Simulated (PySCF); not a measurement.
# C5H3OP: a tour of settings

Which settings matter for C5H3OP (`C#Cc1cpco1`)?

Programs: PySCF 2.14.0, with density-fitted response routines of our own. Each step states its level of theory. These are calculated values for one molecule in the gas phase, unless marked as measured. Atoms count from 0, in the outputs and in this text.

### 1 The molecule as given

10 atoms, charge 0, multiplicity 1; geometry from: GFN2-xTB.

Bonds of the start (Å): C0–C1 1.20, C1–C2 1.41, C2–C3 1.37, C3–P4 1.76, P4–C5 1.71, C5–O6 1.33, O6–C2 1.34, C0–H7 1.05, C3–H8 1.07, C5–H9 1.08.

### 2 Shielding tensors: PBE0/pcSseg-1

What the job is given:

```
{"job": {"kind": "nmr", "xc": "PBE0", "basis": "pcSseg-1"}, "charge": 0, "multiplicity": 1}
C      1.930111    -1.850085     0.844076
C      1.084754    -1.035777     0.589685
C      0.103930    -0.070098     0.292155
C      0.259974     1.290499     0.315966
P     -1.236494     2.104101    -0.128436
C     -1.928604     0.547746    -0.303329
O     -1.124370    -0.486362    -0.054358
H      2.670321    -2.559092     1.066586
H      1.182212     1.777475     0.573178
H     -2.932951     0.286247    -0.589285
```

Level: GIAO PBE0/pcSseg-1 NMR shielding, non-relativistic, gas phase.

The run is started by

```
OMP_NUM_THREADS=1 python probes_run.py task.json out
```

This one command runs all jobs of the session in turn.

Output:

```text
coarse grid: 10000 points
cycle   1  E = -608.2298422225  dE =  1.399e+00  |g| = 4.514e-01  |ddm| = 3.464e+00
cycle   2  E = -608.2180194457  dE =  1.182e-02  |g| = 5.258e-01  |ddm| = 8.124e-01
cycle   3  E = -608.2713191517  dE = -5.330e-02  |g| = 9.863e-02  |ddm| = 3.932e-01
cycle   4  E = -608.2730609687  dE = -1.742e-03  |g| = 3.871e-02  |ddm| = 9.847e-02
cycle   5  E = -608.2733381484  dE = -2.772e-04  |g| = 1.777e-02  |ddm| = 3.667e-02
cycle   6  E = -608.2734127822  dE = -7.463e-05  |g| = 4.899e-03  |ddm| = 1.761e-02
cycle   7  E = -608.2734181161  dE = -5.334e-06  |g| = 1.579e-03  |ddm| = 5.107e-03
final grid: 95296 points
cycle   8  E = -608.3269867247  dE = -1.321e-05  |g| = 1.160e-02  |ddm| = 5.956e-02
cycle   9  E = -608.3269436542  dE =  4.307e-05  |g| = 1.910e-02  |ddm| = 2.022e-02
cycle  10  E = -608.3270116624  dE = -6.801e-05  |g| = 1.689e-03  |ddm| = 1.289e-02
cycle  11  E = -608.3270124243  dE = -7.619e-07  |g| = 3.912e-04  |ddm| = 2.275e-03
cycle  12  E = -608.3270124593  dE = -3.508e-08  |g| = 1.903e-04  |ddm| = 6.164e-04
cycle  13  E = -608.3270124691  dE = -9.718e-09  |g| = 4.626e-05  |ddm| = 2.002e-04
cycle  14  E = -608.3270124695  dE = -4.611e-10  |g| = 1.986e-05  |ddm| = 5.213e-05
converged SCF energy = -608.3270124695

GIAO shielding tensors (ppm)
atom      isotropic    diamagn.    paramagn.     s11        s22        s33       span
  0 C       94.419     259.627    -165.208     26.640     53.473    203.145    176.505
  1 C      108.423     244.645    -136.222     12.800     13.464    299.005    286.205
  2 C       37.425     257.480    -220.054    -44.941     55.790    101.426    146.367
  3 C       44.373     260.304    -215.931    -68.337     45.091    156.365    224.702
  4 P      182.905     965.904    -782.999    -38.388    122.382    464.721    503.109
  5 C       -2.826     255.765    -258.591   -146.660     36.173    102.009    248.669
  6 O      -30.682     397.547    -428.229   -247.606    -76.973    232.533    480.139
  7 H       28.576      33.865      -5.289     24.404     25.232     36.093     11.689
  8 H       23.868      31.625      -7.757     22.246     22.476     26.883      4.637
  9 H       22.820      29.167      -6.347     20.555     21.949     25.956      5.402
```

Wall time 11 s (1 thread of Arm Neoverse V2, shared host); peak memory 0.69 GiB.

The references, computed at this level on geometries of the same kind, shield at (ppm): 1H TMS 31.72, 13C TMS 186.9, 17O H2O 336.1, 31P H3PO4 318.4. Their shielding less the atom's gives the shift. The references are single molecules in the gas phase, so shifts against H2O, NH3, PH3, H3PO4 or CFCl3 are not on the usual liquid scales and can be off by tens of ppm.

```tsv
atoms	environment	σ (ppm)	δ (ppm)	δ scaled to CDCl3
C5	aromatic CH next to the ring oxygen	-2.8	189.8	183.3
C2	substituted aromatic carbon next to the ring oxygen	37.4	149.5	144.0
C3	aromatic CH	44.4	142.6	137.2
C0	terminal alkyne carbon	94.4	92.5	88.4
C1	alkyne carbon	108.4	78.5	74.7
H9	hydrogen on an aromatic CH next to the ring oxygen	22.82	8.90	8.49
H8	hydrogen on an aromatic CH	23.87	7.85	7.50
H7	hydrogen on a terminal alkyne carbon	28.58	3.14	3.07
P4	phosphorus bonded to 2 C, in a 5-membered ring	182.9	135.5	–
O6	aromatic ring oxygen	-30.7	366.8	–
```

The scaled column applies a straight-line fit of computed shieldings to shifts measured in CDCl3 (root-mean-square error 0.16 ppm for H, 1.9 ppm for C).

Charges from the same density, by scheme (e):

```tsv
atoms	Mulliken	IAO	Hirshfeld	ESP fit
C0	-0.35	-0.20	-0.09	-0.26
C1	0.42	-0.04	-0.05	-0.21
C2	0.13	0.16	0.07	0.38
C3	-0.43	-0.41	-0.13	-0.27
P4	0.39	0.31	0.06	-0.06
C5	-0.14	-0.21	-0.04	-0.13
O6	-0.33	-0.19	-0.04	-0.12
```

Mayer bond orders: C0–C1 2.29, C1–C2 0.99, C2–C3 1.50, C3–P4 1.17, P4–C5 1.52, C5–O6 1.10, O6–C2 1.06.

Ring of atoms C2, C3, P4, C5, O6: NICS(0) -12.1, NICS(1) -11.2, NICS(1)zz -26.4 ppm (means of both faces).

### 3 Excited states and response: PBE0/def2-SVPD

Same as in step 2 but for these lines:

```diff
@@ -1,2 +1,2 @@
-{"job": {"kind": "nmr", "xc": "PBE0", "basis": "pcSseg-1"}, "charge": 0, "multiplicity": 1}
+{"job": {"kind": "uv", "xc": "PBE0", "basis": "def2-SVPD", "nstates": 6, "ntriplets": 2}, "charge": 0, "multiplicity": 1}
 C      1.930111    -1.850085     0.844076
```

With the program's defaults for keys left out, this is: TDDFT PBE0/def2-SVPD, vertical, gas phase, core orbitals frozen in the response.

Output:

```text
coarse grid: 10000 points
cycle   1  E = -607.9582895511  dE =  1.341e+00  |g| = 4.246e-01  |ddm| = 1.212e+01
cycle   2  E = -607.9472305480  dE =  1.106e-02  |g| = 4.970e-01  |ddm| = 2.479e+00
cycle   3  E = -607.9975704682  dE = -5.034e-02  |g| = 9.027e-02  |ddm| = 7.588e-01
cycle   4  E = -607.9991144382  dE = -1.544e-03  |g| = 3.462e-02  |ddm| = 1.579e-01
cycle   5  E = -607.9993365823  dE = -2.221e-04  |g| = 1.643e-02  |ddm| = 8.037e-02
cycle   6  E = -607.9994015323  dE = -6.495e-05  |g| = 4.900e-03  |ddm| = 3.161e-02
cycle   7  E = -607.9994072606  dE = -5.728e-06  |g| = 1.386e-03  |ddm| = 1.056e-02
final grid: 95296 points
cycle   8  E = -608.0824535202  dE = -1.349e-05  |g| = 1.053e-02  |ddm| = 1.503e-01
cycle   9  E = -608.0824173428  dE =  3.618e-05  |g| = 1.711e-02  |ddm| = 3.574e-02
cycle  10  E = -608.0824759806  dE = -5.864e-05  |g| = 1.477e-03  |ddm| = 2.068e-02
cycle  11  E = -608.0824765858  dE = -6.052e-07  |g| = 3.590e-04  |ddm| = 3.363e-03
cycle  12  E = -608.0824766177  dE = -3.195e-08  |g| = 1.682e-04  |ddm| = 8.842e-04
cycle  13  E = -608.0824766255  dE = -7.787e-09  |g| = 4.259e-05  |ddm| = 3.095e-04
cycle  14  E = -608.0824766259  dE = -4.234e-10  |g| = 1.755e-05  |ddm| = 1.189e-04
converged SCF energy = -608.0824766259

Static polarisability (au): isotropic 86.575, principal 51.795 74.445 133.486

Singlet excitations
state   eV       nm        f      main configurations
  1   4.9137    252.3   0.24767   H->L 0.94
  2   5.2035    238.3   0.03104   H->L+1 0.68, H-1->L 0.30
  3   5.4500    227.5   0.00132   H-2->L 0.84
  4   5.5742    222.4   0.00006   H->L+2 0.85, H-2->L 0.08
  5   5.9805    207.3   0.00550   H-3->L 0.74, H-2->L+1 0.15
  6   6.0931    203.5   0.24035   H-1->L 0.58, H->L+1 0.22

Triplet excitations (Tamm-Dancoff, eV): 3.0327 3.8795
```

Wall time 16 s (1 thread of Arm Neoverse V2, shared host); peak memory 0.72 GiB.

The orbitals next to the gap, with their largest atomic shares:

```tsv
orbital	eV	atoms
HOMO−3	-8.92	P4 26 %, C1 26 %, C0 24 %
HOMO−2	-8.30	P4 43 %, C0 18 %, C1 17 %
HOMO−1	-8.10	C3 30 %, P4 26 %, O6 12 %
HOMO	-6.81	C5 26 %, P4 17 %, C0 15 %
LUMO	-1.38	C5 23 %, P4 16 %, O6 16 %
LUMO+1	-0.63	P4 36 %, C3 22 %, C5 11 %
LUMO+2	0.29	C0 31 %, C1 27 %, P4 11 %
```

With each of the 6 states as a Gaussian band of 0.4 eV half-width at 1/e, the curve within the window shown has maxima at 251 nm (ε 11,000), 204 nm (ε 9,900) L/(mol cm). Beyond the last state computed it falls off for lack of states. The curve at chosen wavelengths:

nm, ε (L/mol/cm) and a bar:
```
      194       5622 ##############
      198       8247 ######################
      201       9559 ##########################
      205       9859 ###########################
      209       8603 #######################
      213       6548 #################
      216       5032 ############
      220       3576 ########
      224       3039 ######
      227       3255 #######
      231       4249 ##########
      235       5810 ###############
      239       7598 ####################
      242       8860 ########################
      246      10153 ############################
      250      10776 ##############################
      254      10636 ##############################
      257      10072 ############################
      261       8862 ########################
      265       7352 ###################
      268       6167 ################
      272       4669 ###########
      276       3376 #######
      280       2340 ####
      283       1733 ##
      287       1126
```

Ground-state properties from the same run:

```tsv
property	computed
dipole moment (D)	0.81
polarisability (Å³)	12.83
HOMO–LUMO gap (eV)	5.42
−ε(HOMO) (eV)	6.81
```

### 4 NMR shieldings: PW91/pcSseg-1

Same as in step 3 but for these lines:

```diff
@@ -1,2 +1,2 @@
-{"job": {"kind": "uv", "xc": "PBE0", "basis": "def2-SVPD", "nstates": 6, "ntriplets": 2}, "charge": 0, "multiplicity": 1}
+{"job": {"kind": "nmr", "xc": "PW91", "basis": "pcSseg-1", "pop": false, "scf": {"conv": 1e-11, "level_shift": 0.3}}, "charge": 0, "multiplicity": 1}
 C      1.930111    -1.850085     0.844076
```

With the program's defaults for keys left out, this is: GIAO PW91/pcSseg-1 NMR shielding, non-relativistic, gas phase.

Output:

```text
final grid: 95296 points
cycle   1  E = -608.6012931416  dE =  1.187e+00  |g| = 5.566e-01  |ddm| = 3.393e+00
cycle   2  E = -608.6201329881  dE = -1.884e-02  |g| = 5.656e-01  |ddm| = 8.721e-01
cycle   3  E = -608.6703625088  dE = -5.023e-02  |g| = 1.297e-01  |ddm| = 2.956e-01
cycle   4  E = -608.6740459437  dE = -3.683e-03  |g| = 4.969e-02  |ddm| = 1.394e-01
cycle   5  E = -608.6744946283  dE = -4.487e-04  |g| = 8.413e-03  |ddm| = 4.229e-02
cycle   6  E = -608.6745125813  dE = -1.795e-05  |g| = 4.975e-03  |ddm| = 1.270e-02
cycle   7  E = -608.6745177158  dE = -5.134e-06  |g| = 2.327e-03  |ddm| = 4.967e-03
cycle   8  E = -608.6745187459  dE = -1.030e-06  |g| = 8.747e-04  |ddm| = 2.274e-03
cycle   9  E = -608.6745189439  dE = -1.980e-07  |g| = 2.082e-04  |ddm| = 9.657e-04
cycle  10  E = -608.6745189700  dE = -2.606e-08  |g| = 8.948e-05  |ddm| = 4.360e-04
cycle  11  E = -608.6745189778  dE = -7.857e-09  |g| = 5.055e-05  |ddm| = 1.875e-04
cycle  12  E = -608.6745189805  dE = -2.676e-09  |g| = 3.177e-05  |ddm| = 1.168e-04
cycle  13  E = -608.6745189816  dE = -1.073e-09  |g| = 1.884e-05  |ddm| = 6.288e-05
cycle  14  E = -608.6745189820  dE = -4.147e-10  |g| = 1.197e-05  |ddm| = 3.703e-05
cycle  15  E = -608.6745189821  dE = -1.598e-10  |g| = 7.548e-06  |ddm| = 2.309e-05
cycle  16  E = -608.6745189822  dE = -5.844e-11  |g| = 4.301e-06  |ddm| = 1.446e-05
cycle  17  E = -608.6745189822  dE = -2.751e-11  |g| = 2.777e-06  |ddm| = 8.776e-06
cycle  18  E = -608.6745189822  dE = -1.364e-11  |g| = 1.908e-06  |ddm| = 5.477e-06
cycle  19  E = -608.6745189822  dE = -1.137e-12  |g| = 1.298e-06  |ddm| = 3.504e-06
level shift removed, Fock matrix diagonalised once more
converged SCF energy = -608.6745189822

GIAO shielding tensors (ppm)
atom      isotropic    diamagn.    paramagn.     s11        s22        s33       span
  0 C       91.773     257.267    -165.494     24.862     52.427    198.030    173.169
  1 C      101.656     243.681    -142.025      8.141      8.428    288.399    280.258
  2 C       34.775     259.047    -224.272    -39.076     50.480     92.920    131.995
  3 C       41.155     259.024    -217.869    -69.183     43.862    148.787    217.970
  4 P      166.324     966.546    -800.222    -38.739     97.127    440.585    479.324
  5 C       -2.004     255.076    -257.081   -133.180     34.218     92.950    226.130
  6 O      -38.259     397.918    -436.177   -252.927    -80.598    218.747    471.673
  7 H       28.613      34.409      -5.796     24.705     25.490     35.645     10.940
  8 H       23.945      31.824      -7.879     22.264     22.541     27.030      4.767
  9 H       22.967      29.443      -6.476     20.792     22.173     25.936      5.144
```

Run time: 19 s. Hardware: 1 thread of Arm Neoverse V2, shared host; peak memory 0.62 GiB.

Key values: δ C5 183.5, C2 146.7, C3 140.3, C0 89.7, H9 8.69, H8 7.71 ppm.

### 5 J couplings: PW91/def2-TZVP

Same as in step 4 but for these lines:

```diff
@@ -1,2 +1,2 @@
-{"job": {"kind": "nmr", "xc": "PW91", "basis": "pcSseg-1", "pop": false, "scf": {"conv": 1e-11, "level_shift": 0.3}}, "charge": 0, "multiplicity": 1}
+{"job": {"kind": "j", "xc": "PW91", "basis": "def2-TZVP"}, "charge": 0, "multiplicity": 1}
 C      1.930111    -1.850085     0.844076
```

With the program's defaults for keys left out, this is: PW91/def2-TZVP indirect spin-spin coupling, non-relativistic, gas phase.

Output:

```text
coarse grid: 10000 points
cycle   1  E = -608.7423475501  dE =  1.190e+00  |g| = 6.486e-01  |ddm| = 4.020e+00
cycle   2  E = -608.5576516325  dE =  1.847e-01  |g| = 1.096e+00  |ddm| = 1.948e+00
cycle   3  E = -608.8101565610  dE = -2.525e-01  |g| = 3.137e-01  |ddm| = 1.476e+00
cycle   4  E = -608.8306791365  dE = -2.052e-02  |g| = 1.297e-01  |ddm| = 4.621e-01
cycle   5  E = -608.8340705831  dE = -3.391e-03  |g| = 6.229e-02  |ddm| = 1.444e-01
cycle   6  E = -608.8350806814  dE = -1.010e-03  |g| = 1.524e-02  |ddm| = 5.435e-02
cycle   7  E = -608.8351113582  dE = -3.068e-05  |g| = 1.004e-02  |ddm| = 1.920e-02
cycle   8  E = -608.8351354288  dE = -2.407e-05  |g| = 3.193e-03  |ddm| = 9.466e-03
cycle   9  E = -608.8351380100  dE = -2.581e-06  |g| = 8.651e-04  |ddm| = 3.751e-03
final grid: 95296 points
cycle  10  E = -608.8224923759  dE = -5.031e-05  |g| = 1.130e-02  |ddm| = 2.244e-01
cycle  11  E = -608.8224120742  dE =  8.030e-05  |g| = 2.198e-02  |ddm| = 2.765e-02
cycle  12  E = -608.8225148488  dE = -1.028e-04  |g| = 3.383e-03  |ddm| = 2.107e-02
cycle  13  E = -608.8225165177  dE = -1.669e-06  |g| = 1.892e-03  |ddm| = 3.618e-03
cycle  14  E = -608.8225175476  dE = -1.030e-06  |g| = 3.656e-04  |ddm| = 2.210e-03
cycle  15  E = -608.8225175757  dE = -2.809e-08  |g| = 1.699e-04  |ddm| = 4.056e-04
cycle  16  E = -608.8225175833  dE = -7.672e-09  |g| = 5.688e-05  |ddm| = 2.766e-04
cycle  17  E = -608.8225175839  dE = -5.339e-10  |g| = 2.834e-05  |ddm| = 6.325e-05
converged SCF energy = -608.8225175839

Indirect spin-spin couplings (Hz)
  i      j    bonds     total        FC       PSO       DSO        SD
  0 C    1 C    1    189.518   183.560     5.861     0.097         -
  0 C    2 C    2     20.454    20.454     0.108    -0.108         -
  0 C    3 C    3      0.831     1.091    -0.193    -0.066         -
  0 C    4 P    4     -0.321    -0.528     0.887    -0.112    -0.568
  0 C    5 C    4      1.342     1.035     0.393    -0.086         -
  0 C    6 O    3     -1.280    -1.812     0.498     0.034         -
  0 C    7 H    1    237.996   238.702    -1.183     0.477         -
  0 C    8 H    4     -0.287    -0.169     0.023    -0.141         -
  0 C    9 H    5      0.198     0.112     0.382    -0.296         -
  1 C    2 C    1    112.637   114.926    -2.608     0.319         -
  1 C    3 C    2      9.175     9.037     0.133     0.005         -
  1 C    4 P    3      2.176     1.399     0.375    -0.108     0.511
  1 C    5 C    3      7.316     7.305     0.101    -0.090         -
  1 C    6 O    2    -17.584   -17.770     0.201    -0.014         -
  1 C    7 H    2     49.542    45.610     5.114    -1.182         -
  1 C    8 H    3      2.207     2.135     0.005     0.068         -
  1 C    9 H    4      0.828     0.883     0.305    -0.360         -
  2 C    3 C    1     66.269    72.657    -6.708     0.320         -
  2 C    4 P    2     -4.324    -2.096    -0.721    -0.003    -1.505
  2 C    5 C    2      7.269     7.630    -0.362     0.001         -
  2 C    6 O    1     26.245    20.344     6.073    -0.172         -
  2 C    7 H    3      3.828     3.955     0.279    -0.405         -
  2 C    8 H    2      9.677    10.840    -0.967    -0.196         -
  2 C    9 H    3     12.472    12.713     0.382    -0.623         -
  3 C    4 P    1    -66.380   -41.349   -27.191     0.223     1.937
  3 C    5 C    2      2.084     2.345    -0.296     0.035         -
  3 C    6 O    2     -0.998    -2.253     1.248     0.007         -
  3 C    7 H    4     -1.114    -0.908     0.054    -0.261         -
  3 C    8 H    1    164.284   163.128     0.160     0.996         -
  3 C    9 H    3      3.759     4.117     0.210    -0.568         -
  4 P    5 C    1    -87.514   -53.948   -42.554     0.239     8.749
  4 P    6 O    2     18.998     5.855    15.610     0.041    -2.509
  4 P    7 H    5      0.784     0.645     0.408    -0.383     0.113
  4 P    8 H    2     37.206    41.902    -4.437    -0.497     0.238
  4 P    9 H    2     38.800    44.810    -5.674    -0.594     0.259
  5 C    6 O    1     40.386    32.522     8.010    -0.146         -
  5 C    8 H    3      7.053     7.427     0.171    -0.545         -
  5 C    9 H    1    179.361   178.427    -0.145     1.080         -
  6 O    7 H    4      1.034     0.801     0.093     0.140         -
  6 O    8 H    3     -3.031    -3.463     0.116     0.315         -
  6 O    9 H    2    -21.300   -22.367     0.942     0.126         -
  8 H    9 H    4      0.657     1.326     1.652    -2.321         -
```

Run time: 35 s. Hardware: 1 thread of Arm Neoverse V2, shared host; peak memory 0.68 GiB.

This basis has no tight s functions, so the Fermi-contact terms are rough.

A choice of the couplings up to four bonds, sorted by the number of bonds; isotopes 13C, 1H, 17O, 31P:

```tsv
pair	bonds	J (Hz)	Fermi contact (Hz)	dihedral (°)
C0–H7	1	238.0	238.7	–
C0–C1	1	189.5	183.6	–
C5–H9	1	179.4	178.4	–
C3–H8	1	164.3	163.1	–
C1–C2	1	112.6	114.9	–
P4–C5	1	-87.5	-53.9	–
C3–P4	1	-66.4	-41.3	–
C2–C3	1	66.3	72.7	–
C5–O6	1	40.4	32.5	–
C1–H7	2	49.5	45.6	–
P4–H9	2	38.8	44.8	–
P4–H8	2	37.2	41.9	–
O6–H9	2	-21.3	-22.4	–
C0–C2	2	20.5	20.5	–
P4–O6	2	19.0	5.9	–
C1–O6	2	-17.6	-17.8	–
C2–H8	2	9.7	10.8	–
C1–C3	2	9.2	9.0	–
C2–H9	3	12.5	12.7	180
C1–C5	3	7.3	7.3	-180
C5–H8	3	7.1	7.4	180
C2–H7	3	3.8	4.0	–
C3–H9	3	3.8	4.1	-180
O6–H8	3	-3.0	-3.5	-180
C1–H8	3	2.2	2.1	0
C1–P4	3	2.2	1.4	180
C0–O6	3	-1.3	-1.8	–
C0–C5	4	1.3	1.0	–
C3–H7	4	-1.1	-0.9	–
O6–H7	4	1.0	0.8	–
```

The spin-dipole term was solved for some atoms only; pairs without it lack that part.

The response was solved for the nuclei of C, H, P alone, so couplings that need other nuclei can be missing.

Quadrupole couplings from the field gradients of the same density:

```tsv
atom	isotope	eQq/h (MHz)	η
O6	17O	-7.974	0.15
```

Joined with the shifts from before (PBE0/pcSseg-1, scaled to CDCl3), the couplings predict the line list below for 300 MHz.

1H NMR δ 8.49 (d, J = 38.8 Hz, 1H), 7.50 (d, J = 37.2 Hz, 1H), 3.07 (s, 1H).

[end of part 1 of 2]
